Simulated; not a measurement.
**FeP2: one candidate structure**

Aim: relax FeP2 from this start, Hg2Rh type (P4/mmm, No. 123), and see where it ends.

Method: DFT PBE, scalar-relativistic, plane waves, PAW.

## (1) The starting structure

Symmetry: P4/mmm, No. 123, tetragonal system. The conventional cell has a = 3.839 Å, b = 3.839 Å, c = 2.529 Å, α = 90.00°, β = 90.00°, γ = 90.00°. Around Fe (site symmetry 4/mmm) lie 8 P at 2.30 Å and 2 Fe at 2.53 Å. Around P (site symmetry mmm) lie 4 Fe at 2.30 Å and 2 P at 2.53 Å.

Coordinates:

```cif
data_structure
_symmetry_space_group_name_H-M 'P4/mmm'
_symmetry_Int_Tables_number 123
_cell_length_a 3.8394
_cell_length_b 3.8394
_cell_length_c 2.5292
_cell_angle_alpha 90.000
_cell_angle_beta 90.000
_cell_angle_gamma 90.000
_cell_volume 37.28
loop_
_atom_site_label
_atom_site_type_symbol
_atom_site_symmetry_multiplicity
_atom_site_Wyckoff_symbol
_atom_site_fract_x
_atom_site_fract_y
_atom_site_fract_z
_atom_site_occupancy
Fe1 Fe 1 a 0.00000 0.00000 0.00000 1
P1 P 2 e 0.00000 0.50000 0.50000 1
```

## (2) Quick check of gap, pressure and forces

The input, input.yaml:

```yaml
crystal:
  lattice:
    - [3.8393893968, 0.0, 0.0]
    - [0.0, 3.8393893968, 0.0]
    - [0.0, 0.0, 2.5292220197]
  atoms:
    - { symbol: Fe, position: [0.0, 0.0, 0.0], spin: 4.0 }
    - { symbol: P, position: [0.0, 0.5, 0.5] }
    - { symbol: P, position: [0.5, 0.0, 0.5] }
basis:
  ecutwfc: 420
kpoints:
  mp_grid: { grid: [6, 6, 8] }
hamiltonian:
  xc: pbe
scf:
  occupations: { method: gaussian, width: 0.1 }
  lower_state_search: "off"
output:
  forces: true
  stress: true
  eigenvalues: true
  populations: true
magnetization:
  spin_polarized: true
```

Command:

```sh
dft run input.yaml --threads 1 --pin off --max-ram 2560MiB --backend cpu --events-out ev --progress --plain --runs-dir out
```

The program printed, shortened:

```text
[...]
SCF converged after 16 iterations
Magnetization: -0.0000 μB (13.0000 up, 13.0000 down)
Absolute magnetization: 0.0000 μB (∫|ρ↑−ρ↓|, with the PAW one-centre terms)
Spin contamination: 0.0000 ħ² per cell (⟨S²⟩ above its minimum at these occupations)
Per-site moments (μB) at R_I (Å): [(-3.2399155821869813e-6, 0.9482538606626612), (-6.636722999283318e-8, 0.9482538606626612), (-6.636723014280352e-8, 0.9482538606626612)]
Free energy (F): -5990.980782 eV
[...]
E sigma→0 (E₀):  -5990.975032 eV
Entropy (-TS):   -0.011501 eV (-3.834 meV/atom)
Fermi energy:    14.759822 eV
[...]
--- Forces (eV/Å), atoms counted from 1 ---
  atom   1  Fe     0.00000000     0.00000000     0.00000000
  atom   2  P     -0.00000000     0.00000000     0.00000000
  atom   3  P     -0.00000000    -0.00000000    -0.00000000
[...]
--- Stress (GPa, compression-positive) ---
       10.021531      -0.000000       0.000000
       -0.000000      10.021531       0.000000
        0.000000       0.000000      22.039659
  P = ⅓ Tr σ = 14.0276 GPa (140.276 kbar)
--- Band table (eV; the first three rows and the last of 100) ---
  k-point 0 ↑: bands = ["-72.2845", "-38.4037", "-38.4037", "-38.3536", "-1.3457", "3.9178", "8.5816", "8.5816", "10.5823", "12.4094", "13.6879", "13.6879", "15.3283", "16.2011", "16.2011", "16.6070", "18.5759", "21.9199", "22.0974"]
[...]
--- Löwdin populations: 3 sites ---
  site symbol       q [e]    m [muB]
     0     Fe     15.8428    -0.0000
     1      P      4.8789    -0.0000
     2      P      4.8789    -0.0000
  spilling = 0.015365 (of n_electrons = 26.000000)
```

It took 5.2 s on 1 thread of Intel Xeon 6975P-C (Granite Rapids), shared host; peak memory 0.39 GiB.

Site by site:

```csv
atom,Löwdin electrons
Fe1,15.84
P2,4.88
P3,4.88
```

The Löwdin counts miss 0.40 of the 26 electrons, which the atomic orbitals do not span, so they are no charges.

From the probe: pressure 14.0 GPa, largest force 0.00 eV/Å, gap on this mesh none (metal). With stress or forces this large, a rough relaxation on a coarse mesh goes ahead of the careful one.

## (3) A loose first relaxation

The input, input.yaml:

```yaml
crystal:
  lattice:
    - [3.8393893968, 0.0, 0.0]
    - [0.0, 3.8393893968, 0.0]
    - [0.0, 0.0, 2.5292220197]
  atoms:
    - { symbol: Fe, position: [0.0, 0.0, 0.0] }
    - { symbol: P, position: [0.0, 0.5, 0.5] }
    - { symbol: P, position: [0.5, 0.0, 0.5] }
basis:
  ecutwfc: 420
kpoints:
  mp_grid: { grid: [4, 4, 6] }
hamiltonian:
  xc: pbe
scf:
  occupations: { method: gaussian, width: 0.1 }
  lower_state_search: "off"
output:
  forces: true
  stress: true
  eigenvalues: true
relax:
  adjacent_minimum: "off"
  f_tol: 0.04
  max_steps: 70
  cell: { stress_tol: 0.4 }
```

Command:

```sh
dft run input.yaml --threads 1 --pin off --max-ram 2560MiB --backend cpu --events-out ev --progress --plain --runs-dir out
```

The program printed:

```text
Warning: RAYON_NUM_THREADS=1 ignored (pool sized by the plan → 1); use --threads N
Engine: dft, x86_64-unknown-linux-gnu
Pseudopotentials: kind: paw
Pseudopotential: Fe, paw, valence charge 16, recommended cutoff 420 eV (normal), Fe.paw
Pseudopotential: P, paw, valence charge 5, recommended cutoff 420 eV (normal), P.paw
Functional definition: PBE
  parameter kappa = 0.804
  parameter beta = 0.06672455060314922
  exchange = pbe_x(kappa = kappa, mu = beta*pi^2/3)
  correlation = pbe_c(beta = beta)
Crystal: 3 atoms, lattice volume = 37.283 Å³
Basis set: ecut = 420 eV, 737 PW (Γ), exchange–correlation on 54×54×36 points (8 copies of the dense FFT grid, shifted against one another)
Bands: 17, of which v1, the nominal top of the filled ones, is band 13 counted from 1 (12 counted from 0)
Symmetry: 16 space group operations
Space group: P4/mmm (ITA 123), of the structure as read, at distance tolerance 3.3e-5 Å
k-points: 24 of 96
Non-local potential: Fe, projectors of the file, l = 0: 3, l = 1: 2, l = 2: 3, l = 3: 1
Non-local potential: P, projectors of the file, l = 0: 2, l = 1: 2, l = 2: 2
PAW form: soft (Blöchl's): semilocal exchange-correlation on the pseudo side does not see the compensation charge
PAW one-centre angular grid: Fe, 590 points (default); XC on 64 Gauss nodes
PAW one-centre angular grid: P, 110 points (default); XC on 64 Gauss nodes
Initial density: superposition of atomic densities (neutral atoms: chi_scale 0, normalization atom), corrected by the library's trained network
Initial wavefunctions: pseudopotential atomic-orbital guess
Functional: x = pbe(κ = 0.804, μ = 0.2195149727645171), c = pbe(β = 0.06672455060314922)
SCF iter   1: F=—  HF=-5990.968241 eV  |F-HF|=—  |Δ(HF+E_count)|=         —  Δρ=2.16e-2  dr2=6.36e-2  ethr=1.77e-3  ⟨swp⟩=5.5  Hψ=2154  notcnv=0
preconditioner: auto → Kerker (q_TF=auto, 2.569 Å⁻¹)  [metal: Δε(μ)=0.028 eV  Ē_g=7.768 eV  σ=0.100 eV  W_gap=0.15  n_scr=10 (ndim 8)  ℏωp=25.8 eV  f_vac=0.002  D(μ)=3.82/eV (n_scr^D=46)]
SCF iter   2: F=—  HF=-5990.951162 eV  |F-HF|=—  |Δ(HF+E_count)|=   1.71e-2  Δρ=4.23e-3  dr2=5.96e-3  ethr=2.45e-4  ⟨swp⟩=1.5  Hψ=612  notcnv=0
SCF iter   3: F=—  HF=-5990.950873 eV  |F-HF|=—  |Δ(HF+E_count)|=   2.88e-4  Δρ=2.30e-3  dr2=1.71e-3  ethr=2.29e-5  ⟨swp⟩=1.0  Hψ=405  notcnv=0
SCF iter   4: F=—  HF=-5990.950974 eV  |F-HF|=—  |Δ(HF+E_count)|=   1.00e-4  Δρ=4.41e-4  dr2=6.22e-5  ethr=6.57e-6  ⟨swp⟩=2.3  Hψ=582  notcnv=0
SCF iter   5: F=—  HF=-5990.951037 eV  |F-HF|=—  |Δ(HF+E_count)|=   6.34e-5  Δρ=1.70e-4  dr2=1.49e-5  ethr=2.39e-7  ⟨swp⟩=2.0  Hψ=584  notcnv=0
SCF iter   6: F=—  HF=-5990.951044 eV  |F-HF|=—  |Δ(HF+E_count)|=   7.24e-6  Δρ=6.00e-5  dr2=1.59e-6  ethr=5.74e-8  ⟨swp⟩=2.1  Hψ=586  notcnv=0
SCF iter   7: F=—  HF=-5990.951045 eV  |F-HF|=—  |Δ(HF+E_count)|=   3.92e-7  Δρ=1.50e-5  dr2=1.21e-7  ethr=6.12e-9  ⟨swp⟩=2.0  Hψ=592  notcnv=0
SCF iter   8: F=-5990.951045 eV  HF=-5990.951045 eV  |F-HF|=2.17e-8  |Δ(HF+E_count)|=   1.29e-8  Δρ=7.56e-6  dr2=2.21e-8  ethr=3.85e-10  ⟨swp⟩=4.5  Hψ=1396  notcnv=0
SCF 1 converged in 8 iterations: F = -5990.951045 eV  dr2 = 2.21e-8
relax step   1: F+E_penalty+E_count = -5990.95104476 eV  Δ(F+E_penalty+E_count) = +0.000e0 eV  max|allowed force component| = 1.740e-29 eV/Å  Δτ_max = 0.0000 Å  P = +12.817 GPa  Ω = 37.283 Å³  (8 SCF iters, dr2 threshold 1.00e-7 eV, accepted)
Crystal: 3 atoms, lattice volume = 38.577 Å³
Basis set: ecut = 420 eV, 761 PW (Γ), exchange–correlation on 54×54×36 points (8 copies of the dense FFT grid, shifted against one another)
Initial density: handed on by an earlier stage of this run
Initial wavefunctions: those handed on with the density
iter 1 solved again at ethr=9.96e-5 eV; its pass at ethr=3.10e-3 eV (dr2=2.59e-2 eV) is discarded
SCF iter   1: F=—  HF=-5991.042158 eV  |F-HF|=—  |Δ(HF+E_count)|=         —  Δρ=5.83e-3  dr2=2.58e-2  ethr=9.96e-5  ⟨swp⟩=1.1  Hψ=2600  notcnv=0
preconditioner: auto → Kerker (q_TF=auto, 2.555 Å⁻¹)  [metal: Δε(μ)=0.072 eV  Ē_g=7.505 eV  σ=0.100 eV  W_gap=0.39  n_scr=10 (ndim 8)  ℏωp=25.4 eV  f_vac=0.000  D(μ)=4.55/eV (n_scr^D=66)]
SCF iter   2: F=—  HF=-5991.039710 eV  |F-HF|=—  |Δ(HF+E_count)|=   2.45e-3  Δρ=3.25e-3  dr2=9.30e-3  ethr=9.90e-5  ⟨swp⟩=1.0  Hψ=408  notcnv=0
SCF iter   3: F=—  HF=-5991.037969 eV  |F-HF|=—  |Δ(HF+E_count)|=   1.74e-3  Δρ=6.17e-4  dr2=2.94e-4  ethr=3.58e-5  ⟨swp⟩=1.5  Hψ=481  notcnv=0
SCF iter   4: F=—  HF=-5991.037962 eV  |F-HF|=—  |Δ(HF+E_count)|=   7.05e-6  Δρ=3.37e-4  dr2=4.95e-5  ethr=1.13e-6  ⟨swp⟩=2.3  Hψ=576  notcnv=0
SCF iter   5: F=—  HF=-5991.037966 eV  |F-HF|=—  |Δ(HF+E_count)|=   3.49e-6  Δρ=1.42e-4  dr2=3.97e-6  ethr=1.91e-7  ⟨swp⟩=2.4  Hψ=604  notcnv=0
SCF iter   6: F=—  HF=-5991.037966 eV  |F-HF|=—  |Δ(HF+E_count)|=   4.11e-7  Δρ=8.67e-5  dr2=1.60e-6  ethr=1.53e-8  ⟨swp⟩=2.8  Hψ=731  notcnv=0
SCF iter   7: F=-5991.037966 eV  HF=-5991.037966 eV  |F-HF|=4.33e-8  |Δ(HF+E_count)|=   1.38e-7  Δρ=2.90e-5  dr2=1.65e-7  ethr=1.15e-9  ⟨swp⟩=3.2  Hψ=1565  notcnv=0
SCF 2 converged in 7 iterations: F = -5991.037966 eV  dr2 = 1.65e-7
relax step   2: F+E_penalty+E_count = -5991.03796623 eV  Δ(F+E_penalty+E_count) = -8.692e-2 eV  max|allowed force component| = 9.203e-31 eV/Å  Δτ_max = 0.0000 Å  P = +6.614 GPa  Ω = 38.577 Å³  energy of the carried Pulay correction = -4.447e-4 eV  (7 SCF iters, dr2 threshold 3.00e-7 eV, accepted)
Crystal: 3 atoms, lattice volume = 40.042 Å³
Basis set: ecut = 420 eV, 777 PW (Γ), exchange–correlation on 54×54×36 points (8 copies of the dense FFT grid, shifted against one another)
iter 1 solved again at ethr=1.62e-4 eV; its pass at ethr=3.10e-3 eV (dr2=4.21e-2 eV) is discarded
SCF iter   1: F=—  HF=-5991.084572 eV  |F-HF|=—  |Δ(HF+E_count)|=         —  Δρ=7.70e-3  dr2=4.15e-2  ethr=1.62e-4  ⟨swp⟩=1.0  Hψ=2456  notcnv=0
preconditioner: auto → Kerker (q_TF=auto, 2.539 Å⁻¹)  [metal: Δε(μ)=0.003 eV  Ē_g=7.239 eV  σ=0.100 eV  W_gap=0.01  n_scr=10 (ndim 8)  ℏωp=24.9 eV  f_vac=0.000  D(μ)=5.53/eV (n_scr^D=72)]
SCF iter   2: F=—  HF=-5991.081176 eV  |F-HF|=—  |Δ(HF+E_count)|=   3.40e-3  Δρ=4.06e-3  dr2=1.38e-2  ethr=1.60e-4  ⟨swp⟩=1.0  Hψ=408  notcnv=0
SCF iter   3: F=—  HF=-5991.079002 eV  |F-HF|=—  |Δ(HF+E_count)|=   2.17e-3  Δρ=6.90e-4  dr2=3.96e-4  ethr=5.31e-5  ⟨swp⟩=1.1  Hψ=411  notcnv=0
SCF iter   4: F=—  HF=-5991.078974 eV  |F-HF|=—  |Δ(HF+E_count)|=   2.86e-5  Δρ=4.30e-4  dr2=6.83e-5  ethr=1.52e-6  ⟨swp⟩=2.0  Hψ=524  notcnv=0
SCF iter   5: F=—  HF=-5991.078982 eV  |F-HF|=—  |Δ(HF+E_count)|=   8.55e-6  Δρ=3.94e-4  dr2=1.66e-5  ethr=2.63e-7  ⟨swp⟩=2.4  Hψ=587  notcnv=0
SCF iter   6: F=—  HF=-5991.078978 eV  |F-HF|=—  |Δ(HF+E_count)|=   4.31e-6  Δρ=6.17e-5  dr2=1.42e-6  ethr=6.37e-8  ⟨swp⟩=2.0  Hψ=559  notcnv=0
SCF iter   7: F=-5991.078979 eV  HF=-5991.078979 eV  |F-HF|=1.11e-7  |Δ(HF+E_count)|=   8.11e-7  Δρ=1.77e-5  dr2=1.62e-7  ethr=1.15e-9  ⟨swp⟩=5.8  Hψ=1927  notcnv=0
SCF 3 converged in 7 iterations: F = -5991.078979 eV  dr2 = 1.62e-7
relax step   3: F+E_penalty+E_count = -5991.07897887 eV  Δ(F+E_penalty+E_count) = -4.101e-2 eV  max|allowed force component| = 3.418e-30 eV/Å  Δτ_max = 0.0000 Å  P = +0.914 GPa  Ω = 40.042 Å³  energy of the carried Pulay correction = -9.334e-4 eV  (7 SCF iters, dr2 threshold 3.00e-7 eV, accepted)
[... 11 lines left out ...]
relax step   4: F+E_penalty+E_count = -5991.08878168 eV  Δ(F+E_penalty+E_count) = -9.803e-3 eV  max|allowed force component| = 2.038e-30 eV/Å  Δτ_max = 0.0000 Å  P = -0.203 GPa  Ω = 40.359 Å³  energy of the carried Pulay correction = -1.049e-3 eV  (6 SCF iters, dr2 threshold 3.00e-7 eV, accepted)
[... 11 lines left out ...]
relax step   5: F+E_penalty+E_count = -5991.08447336 eV  Δ(F+E_penalty+E_count) = +4.308e-3 eV  max|allowed force component| = 5.834e-31 eV/Å  Δτ_max = 0.0000 Å  P = -0.680 GPa  Ω = 40.495 Å³  energy of the carried Pulay correction = -1.144e-3 eV  (6 SCF iters, dr2 threshold 3.00e-7 eV, rejected (line search))
[... 12 lines left out ...]
relax step   6: F+E_penalty+E_count = -5991.09447892 eV  Δ(F+E_penalty+E_count) = -5.697e-3 eV  max|allowed force component| = 6.705e-30 eV/Å  Δτ_max = 0.0000 Å  P = -0.175 GPa  Ω = 40.355 Å³  energy of the carried Pulay correction = -1.073e-3 eV  (8 SCF iters, accepted)
[... 12 lines left out ...]
relax step   7: F+E_penalty+E_count = -5991.09473357 eV  Δ(F+E_penalty+E_count) = -2.547e-4 eV  max|allowed force component| = 1.019e-30 eV/Å  Δτ_max = 0.0000 Å  P = -0.063 GPa  Ω = 40.320 Å³  energy of the carried Pulay correction = -1.058e-3 eV  (6 SCF iters, dr2 threshold 3.00e-7 eV, accepted)
[... 11 lines left out ...]
relax step   8: F+E_penalty+E_count = -5991.09878836 eV  Δ(F+E_penalty+E_count) = -4.055e-3 eV  max|allowed force component| = 2.235e-30 eV/Å  Δτ_max = 0.0000 Å  P = +0.144 GPa  Ω = 40.320 Å³  stress off target by 4.17e-1 GPa  SCF on the basis re-selected at this cell (its energy is not comparable with the rows above)  (6 SCF iters)
[... 13 lines left out ...]
relax step   9: F+E_penalty+E_count = -5991.09898113 eV  Δ(F+E_penalty+E_count) = -1.928e-4 eV  max|allowed force component| = 3.024e-30 eV/Å  Δτ_max = 0.0000 Å  P = +0.028 GPa  Ω = 40.361 Å³  energy of the carried Pulay correction = -1.191e-5 eV  (6 SCF iters, dr2 threshold 3.00e-7 eV, accepted)
iter 1 solved again at ethr=4.92e-7 eV; its pass at ethr=3.10e-3 eV (dr2=1.28e-4 eV) is discarded
SCF iter   1: F=—  HF=-5991.098737 eV  |F-HF|=—  |Δ(HF+E_count)|=         —  Δρ=2.84e-4  dr2=6.75e-7  ethr=4.92e-7  ⟨swp⟩=3.0  Hψ=3157  notcnv=0
preconditioner: auto → Kerker (q_TF=auto, 2.535 Å⁻¹)  [metal: Δε(μ)=0.071 eV  Ē_g=7.170 eV  σ=0.100 eV  W_gap=0.37  n_scr=10 (ndim 8)  ℏωp=24.8 eV  f_vac=0.000  D(μ)=3.63/eV (n_scr^D=46)]
SCF iter   2: F=—  HF=-5991.098938 eV  |F-HF|=—  |Δ(HF+E_count)|=   2.02e-4  Δρ=1.44e-4  dr2=1.73e-7  ethr=2.60e-9  ⟨swp⟩=2.0  Hψ=600  notcnv=0
iter 3 did not close the SCF: its close was put off for the readings that it lacked (scf_convergence_deferred on its scf_iter line)
SCF iter   3: F=-5991.098996 eV  HF=-5991.098996 eV  |F-HF|=4.73e-9  |Δ(HF+E_count)|=   5.79e-5  Δρ=2.52e-6  dr2=6.66e-10  ethr=6.67e-10  ⟨swp⟩=2.0  Hψ=521  notcnv=0
iter 4 did not close the SCF: its close was put off for the readings that it lacked (scf_convergence_deferred on its scf_iter line)
SCF iter   4: F=-5991.098996 eV  HF=-5991.098996 eV  |F-HF|=2.13e-10  |Δ(HF+E_count)|=   4.86e-9  Δρ=6.76e-7  dr2=1.44e-10  ethr=2.56e-12  ⟨swp⟩=2.2  Hψ=654  notcnv=0
iter 5 did not close the SCF: its close was put off for the readings that it lacked (scf_convergence_deferred on its scf_iter line)
SCF iter   5: F=-5991.098996 eV  HF=-5991.098996 eV  |F-HF|=3.73e-11  |Δ(HF+E_count)|=  2.07e-10  Δρ=3.10e-7  dr2=5.39e-11  ethr=1.00e-12  ⟨swp⟩=1.6  Hψ=422  notcnv=0
SCF iter   6: F=-5991.098996 eV  HF=-5991.098996 eV  |F-HF|=5.46e-12  |Δ(HF+E_count)|=  4.00e-11  Δρ=1.46e-7  dr2=1.02e-11  ethr=1.00e-12  ⟨swp⟩=2.0  Hψ=1173  notcnv=0
SCF 10 converged in 6 iterations: F = -5991.098996 eV  dr2 = 1.02e-11
relax step  10: F+E_penalty+E_count = -5991.09899616 eV  Δ(F+E_penalty+E_count) = -1.503e-5 eV  max|allowed force component| = 1.183e-30 eV/Å  Δτ_max = 0.0000 Å  P = +0.028 GPa  Ω = 40.361 Å³  stress off target by 5.76e-2 GPa  SCF on the basis re-selected at this cell (its energy is not comparable with the rows above)  (6 SCF iters)
basis re-selected at this cell: Δ(F+E_penalty+E_count) = -1.503e-5 eV, ΔP = +0.000 GPa vs the last step (what re-selecting the basis moved, of the pressure what is left beyond the Pulay correction that the steps carried, after the strain that the cell walked since its last selection, with what the two solves' SCF thresholds leave and, on support functions, any second-order correction that the steps lacked; it is no measure of the basis error at this ecutwfc). This SCF's stress stands 5.76e-2 GPa from its target on what of the cell is left free (relax.cell.stress_tol is 4.00e-1 GPa) and its largest allowed force component is 1.18e-30 eV/Å (relax.f_tol is 4.00e-2 eV/Å): within both
SCF converged after 6 iterations
Free energy (F): -5991.098996 eV
Harris-Foulkes:  -5991.098996 eV  (|F-HF|=5.46e-12)
Internal energy: -5991.080867 eV  (E = F + TS)
E sigma→0 (E₀):  -5991.089932 eV
Entropy (-TS):   -0.018129 eV (-6.043 meV/atom)
Fermi energy:    13.187337 eV
--- Per-component energies (eV) ---
  E_band       = -236.364245
  E_kinetic    = 500.094452
  E_local      = -3265.904117  (includes V_loc(G=0)·N_el)
  E_nonlocal   = 282.903585
  E_hartree    = 1418.151299
  E_xc         = -243.172209
  E_vxc        = -276.704771  (∫ρ·V_xc dr)
  E_paw        = -2504.142117  (= ΣΔE_a)
  E_vpaw       = -313.056957  (= ΣTr[D̂ρ^β])
  E_aug_tail   = 0.000896  (compensation charges beyond the density's cutoff)
  E_ewald      = -2179.012656
  E_smearing   = -0.018129  (= −TS)
  E_closure    = -0.000000  (closes the sum)
  Σ components = -5991.098996   (vs F -5991.098996, Δ=0.00e0)
--- Forces (eV/Å), atoms counted from 1 ---
  atom   1  Fe    -0.00000000    -0.00000000     0.00000000
  atom   2  P      0.00000000     0.00000000     0.00000000
  atom   3  P      0.00000000    -0.00000000     0.00000000
  max |Σ_I F_I| component: 1.18e-30 eV/Å
--- Stress (GPa, compression-positive) ---
        0.013079       0.000000      -0.000000
        0.000000       0.013079       0.000000
       -0.000000       0.000000       0.057602
  P = ⅓ Tr σ = 0.0279 GPa (0.279 kbar)
--- Band table (eV; the first three rows and the last of 24) ---
  k-point 0: bands = ["-73.6091", "-39.7270", "-39.7270", "-39.6952", "-2.0238", "3.5338", "7.7621", "7.7621", "9.7575", "11.4707", "12.1195", "12.1195", "13.8557", "15.0900", "15.3964", "15.3964", "15.4647"]
  k-point 1: bands = ["-73.6067", "-39.7241", "-39.7241", "-39.7230", "-1.5277", "4.0234", "7.7249", "7.7249", "9.5700", "11.6372", "12.3006", "12.3006", "12.6908", "13.2010", "16.0200", "16.0200", "16.0791"]
  k-point 2: bands = ["-73.6019", "-39.7784", "-39.7183", "-39.7183", "-0.1640", "5.4678", "6.9843", "7.6004", "7.6004", "10.7290", "11.9958", "12.8627", "13.1989", "13.1989", "15.8698", "16.3964", "17.2104"]
  k-point 23: bands = ["-73.5995", "-39.8051", "-39.7171", "-39.7171", "3.3330", "3.3330", "6.9198", "7.8873", "7.8873", "8.5109", "10.9840", "11.7093", "11.9384", "13.3242", "13.3242", "15.0966", "16.8669"]
--- Relaxed structure (8 steps of the walk, 7 accepted, 2 SCFs on fresh bases) ---
  F+E_penalty+E_count = -5991.09899616 eV   max|allowed force component| = 1.183e-30 eV/Å   (the final SCF, on the basis selected at the relaxed cell)
  cell:  # Å, volume = 40.3614 Å³
    - [3.839858510462278, 2.794453848207797e-33, 4.2885187981615406e-34]
    - [3.0157967272737612e-33, 3.839858510462278, -1.660071592994731e-34]
    - [-1.549243105922255e-34, -1.0935826490483603e-34, 2.737386699633106]
  atoms:
    - { symbol: Fe, position: [-1.4150549081926038e-33, -7.984835478005106e-36, 6.667831249467547e-36] }
    - { symbol: P, position: [7.212804759395532e-34, 0.5, 0.5] }
    - { symbol: P, position: [0.5, 2.1612941183410133e-34, 0.5] }
```

It took 8.5 s on 1 thread of Intel Xeon 6975P-C (Granite Rapids), shared host; peak memory 0.38 GiB.

Step by step:

| step | energy from step 1 (eV/cell) | largest force component (eV/Å) | pressure (GPa) | volume (Å³) |
| --- | --- | --- | --- | --- |
| 1 | 0.0000 | 0.0000 | 12.82 | 37.28 |
| 2 | -0.0869 | 0.0000 | 6.61 | 38.58 |
| 3 | -0.1279 | 0.0000 | 0.91 | 40.04 |
| 4 | -0.1377 | 0.0000 | -0.20 | 40.36 |
| 5 | -0.1334 | 0.0000 | -0.68 | 40.50 |
| 6 | -0.1434 | 0.0000 | -0.18 | 40.35 |
| 7 | -0.1437 | 0.0000 | -0.06 | 40.32 |
| 8 | -0.1477 | 0.0000 | 0.14 | 40.32 |
| 9 | -0.1479 | 0.0000 | 0.03 | 40.36 |
| 10 | -0.1480 | 0.0000 | 0.03 | 40.36 |

Step 1 is the start. Steps 8, 10 each repeat the geometry before them on a plane-wave basis chosen anew, so the energy can jump there without any move. Step 5 was tried and not accepted.

|  | before | after | change |
| --- | --- | --- | --- |
| a (Å) | 3.839 | 3.840 | 0.0 % |
| b (Å) | 3.839 | 3.840 | 0.0 % |
| c (Å) | 2.529 | 2.737 | +8.2 % |
| volume (Å³/atom) | 12.43 | 13.45 | +8.3 % |
| shortest distance (Å) | 2.299 | 2.358 | +2.6 % |
| space group (0.01 Å) | P4/mmm | P4/mmm | same |

Forces and stress were held to the start's 16 operations: a distortion of lower symmetry was not tested.

[end of part 1 of 2]
